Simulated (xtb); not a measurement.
**One shape, several levels: CH2AlNSe**

Wanted: a comparison of 3 runs (GFN-FF, GFN2-xTB, GFN0-xTB) of CH2AlNSe. 

Program for the calculation: xtb 6.7.1.

3 further runs of the same task are left out: 3 set aside as unsound or not needed.

## Step 1: The structure to begin with

CH2AlNSe: 6 atoms, total charge 0, spin state singlet. The shape was relaxed beforehand at GFN2-xTB.

Bond lengths: N1–C2 1.164 Å, C2–Al3 2.065 Å, Al3–Se4 2.193 Å, N1–H5 0.999 Å, Al3–H6 1.537 Å. Angles: N1–C2–Al3 159.1°, C2–Al3–Se4 93.8°, C2–N1–H5 159.4°, C2–Al3–H6 105.7°, Se4–Al3–H6 160.5°.

## Step 2: Energy and forces at GFN-FF (run 1)

Input file geom.xyz:

```xyz
6

N      0.515680     0.599398    -1.541117
C      0.399003     0.482829    -0.388360
Al    -0.239476    -0.287793     1.417367
Se    -1.448782    -1.861476     0.484571
H      0.396027     0.419136    -2.516107
H      0.419648     0.583906     2.497446
```

Command:

```
$ xtb geom.xyz --grad --gff > xtb.out 2> xtb.err
```

The log of the run:

```text
* xtb version 6.7.1
[...]
         ::                     SUMMARY                     ::
         :::::::::::::::::::::::::::::::::::::::::::::::::::::
         :: total energy              -0.707884209562 Eh    ::
         :: gradient norm              0.124123708500 Eh/a0 ::
         ::.................................................::
         :: bond energy               -0.743593711403 Eh    ::
         :: angle energy               0.011625499155 Eh    ::
         :: torsion energy             0.000211700943 Eh    ::
         :: repulsion energy           0.056261959452 Eh    ::
         :: electrostat energy        -0.029261133120 Eh    ::
         :: dispersion energy         -0.002648288105 Eh    ::
         :: HB energy                 -0.000000040023 Eh    ::
         :: XB energy                  0.000000000000 Eh    ::
         :: bonded atm energy         -0.000480196462 Eh    ::
         :: external energy            0.000000000000 Eh    ::
         :: add. restraining           0.000000000000 Eh    ::
         :: total charge               0.000000000000 e     ::
[...]
molecular dipole:
                 x           y           z       tot (Debye)
 q only:       -0.024      -0.018       0.444       1.131
           -------------------------------------------------
          | TOTAL ENERGY               -0.707884209562 Eh   |
          | GRADIENT NORM               0.124123708500 Eh/α |
           -------------------------------------------------
########################################################################
[WARNING] Runtime exception occurred
-1- gfnff_setup: Could not read topology file.
########################################################################
[...]
```

Standard error:

```text
normal termination of xtb
```

Wall time 0.018 s (1 thread of Arm Neoverse V1, shared host).

## Step 3: Energy and gradient at GFN2-xTB (run 2)

Input file coord:

```
$coord
      0.974493967947      1.132698059648     -2.912289056005  n
      0.754006392904      0.912414575027     -0.733894037760  c
     -0.452544053421     -0.543849950584      2.678435448082  al
     -2.737801194288     -3.517679827564      0.915706477936  se
      0.748382567957      0.792052248971     -4.754753130254  h
      0.793019788747      1.103422422526      4.719488951042  h
$end
```

Command:

```
$ xtb coord --chrg 0 -u 0 --grad --gfn2 --json > run.log
```

The log of the run:

```text
* xtb version 6.7.1
[...]
          :  # basis functions                  30          :
[...]
          :  # electrons                        20          :
[...]
          :  Hamiltonian                  GFN2-xTB          :
[...]
          :  net charge                          0          :
          :  unpaired electrons                  0          :
[...]
   *** convergence criteria satisfied after 14 iterations ***
[...]
         ::                     SUMMARY                     ::
         :::::::::::::::::::::::::::::::::::::::::::::::::::::
         :: total energy             -10.294875001598 Eh    ::
         :: gradient norm              0.000623208744 Eh/a0 ::
         :: HOMO-LUMO gap              1.439883163608 eV    ::
         ::.................................................::
         :: SCC energy               -10.436032490850 Eh    ::
         :: -> isotropic ES            0.037160476867 Eh    ::
         :: -> anisotropic ES          0.000116527327 Eh    ::
         :: -> anisotropic XC          0.007000581281 Eh    ::
         :: -> dispersion             -0.003420146178 Eh    ::
         :: repulsion energy           0.141157489252 Eh    ::
         :: add. restraining           0.000000000000 Eh    ::
         :: total charge              -0.000000000000 e     ::
         :::::::::::::::::::::::::::::::::::::::::::::::::::::
[...]
        10        2.0000           -0.3607267              -9.8159 (HOMO)
        11                         -0.3078119              -8.3760 (LUMO)
[...]
     #   Z          covCN         q      C6AA      α(0)
     1   7          1.772    -0.064    23.193     7.131
     2   6          1.736     0.016    30.893     8.992
     3  13          2.554     0.336    95.433    20.009
     4  34          0.849    -0.441   241.319    27.225
     5   1          0.861     0.241     0.918     1.501
     6   1          0.883    -0.088     5.176     3.561
[...]
molecular dipole:
                 x           y           z       tot (Debye)
 q only:        1.116       1.405      -0.891
   full:        1.299       1.640      -0.849       5.738
molecular quadrupole (traceless):
[...]
          | TOTAL ENERGY              -10.294875001598 Eh   |
          | GRADIENT NORM               0.000623208744 Eh/α |
          | HOMO-LUMO GAP               1.439883163608 eV   |
           -------------------------------------------------
[...]
```

Standard error:

```text
normal termination of xtb
```

Run time: 0.03 s. Hardware: 1 thread of Arm Neoverse V1, shared host.

## Step 4: Energy and gradient at GFN0-xTB (run 3)

Input file struc.xyz:

```xyz
6

N      0.515680     0.599398    -1.541117
C      0.399003     0.482829    -0.388360
Al    -0.239476    -0.287793     1.417367
Se    -1.448782    -1.861476     0.484571
H      0.396027     0.419136    -2.516107
H      0.419648     0.583906     2.497446
```

Command:

```
$ xtb struc.xyz --chrg 0 --gfn 0 --grad > run.log
```

The log of the run:

```text
* xtb version 6.7.1
[...]
          :  # basis functions                  32          :
[...]
          :  # electrons                        20          :
[...]
 Zeroth order Hamiltonian       ...        0 min,  0.000 sec ( 15.773%)
[...]
         ::                     SUMMARY                     ::
         :::::::::::::::::::::::::::::::::::::::::::::::::::::
         :: total energy             -10.759280260943 Eh    ::
         :: gradient norm              0.057172270995 Eh/a0 ::
         :: HOMO-LUMO gap              3.605392773989 eV    ::
         ::.................................................::
         :: H0 energy                -10.781022859098 Eh    ::
         :: repulsion energy           0.134623860182 Eh    ::
         :: electrostat energy        -0.102101678039 Eh    ::
         :: -> Gsolv                   0.000000000000 Eh    ::
         ::    -> Gsasa                0.000000000000 Eh    ::
         ::    -> Gshift               0.000000000000 Eh    ::
         :: dispersion energy         -0.001373050162 Eh    ::
         :: short-range corr.         -0.009406533826 Eh    ::
         :: add. restraining           0.000000000000 Eh    ::
         :: total charge              -0.000000000000 e     ::
         :::::::::::::::::::::::::::::::::::::::::::::::::::::
[...]
        10        2.0000           -0.4165500             -11.3349 (HOMO)
        11                         -0.2840542              -7.7295 (LUMO)
[...]
     #   Z          covCN         q      C6AA      α(0)
     1   7          1.772    -0.900    50.029    10.511
     2   6          1.736     0.334    24.282     7.962
     3  13          2.554     0.320   140.395    23.183
     4  34          0.849    -0.242   233.143    26.773
     5   1          0.861     0.477     0.362     0.942
     6   1          0.883     0.011     2.892     2.662
[...]
          | TOTAL ENERGY              -10.759280260943 Eh   |
          | GRADIENT NORM               0.057172270995 Eh/α |
          | HOMO-LUMO GAP               3.605392773989 eV   |
           -------------------------------------------------
[...]
```

Standard error:

```text
normal termination of xtb
```

Run time: 0.026 s. Hardware: 1 thread of Arm Neoverse V1, shared host.

## Step 5: All runs side by side

```
run     level  energy (Eh)  dipole moment (D)  dispersion energy (kJ/mol)  largest force (eV/Å)  wall time
  1    GFN-FF    -0.707884               1.13                       -6.95                 4.524    0.018 s
  2  GFN2-xTB   -10.294875               5.74                       -8.98                 0.026     0.03 s
  3  GFN0-xTB   -10.759280              10.77                       -3.60                 1.800    0.026 s
```

## Step 6: What came out

```
                             quantity         value
                  run 3: total energy  -10.75928 Eh
                 run 3: dipole moment       10.77 D
                   run 3: HOMO energy     -11.33 eV
                   run 3: LUMO energy      -7.73 eV
                 run 3: HOMO–LUMO gap       3.61 eV
             run 3: dispersion energy  -3.60 kJ/mol
      run 3: largest force on an atom    1.800 eV/Å
run 3: mean polarisability (D4 model)    72.0 bohr³
```

What this shows: The dipole moment (its size) runs from 1.13 D (GFN-FF) to 10.77 D (GFN0-xTB). Force-field and semi-empirical energies have zeros of their own, so their totals don't compare. All runs together took 0.074 s, the longest 0.03 s.
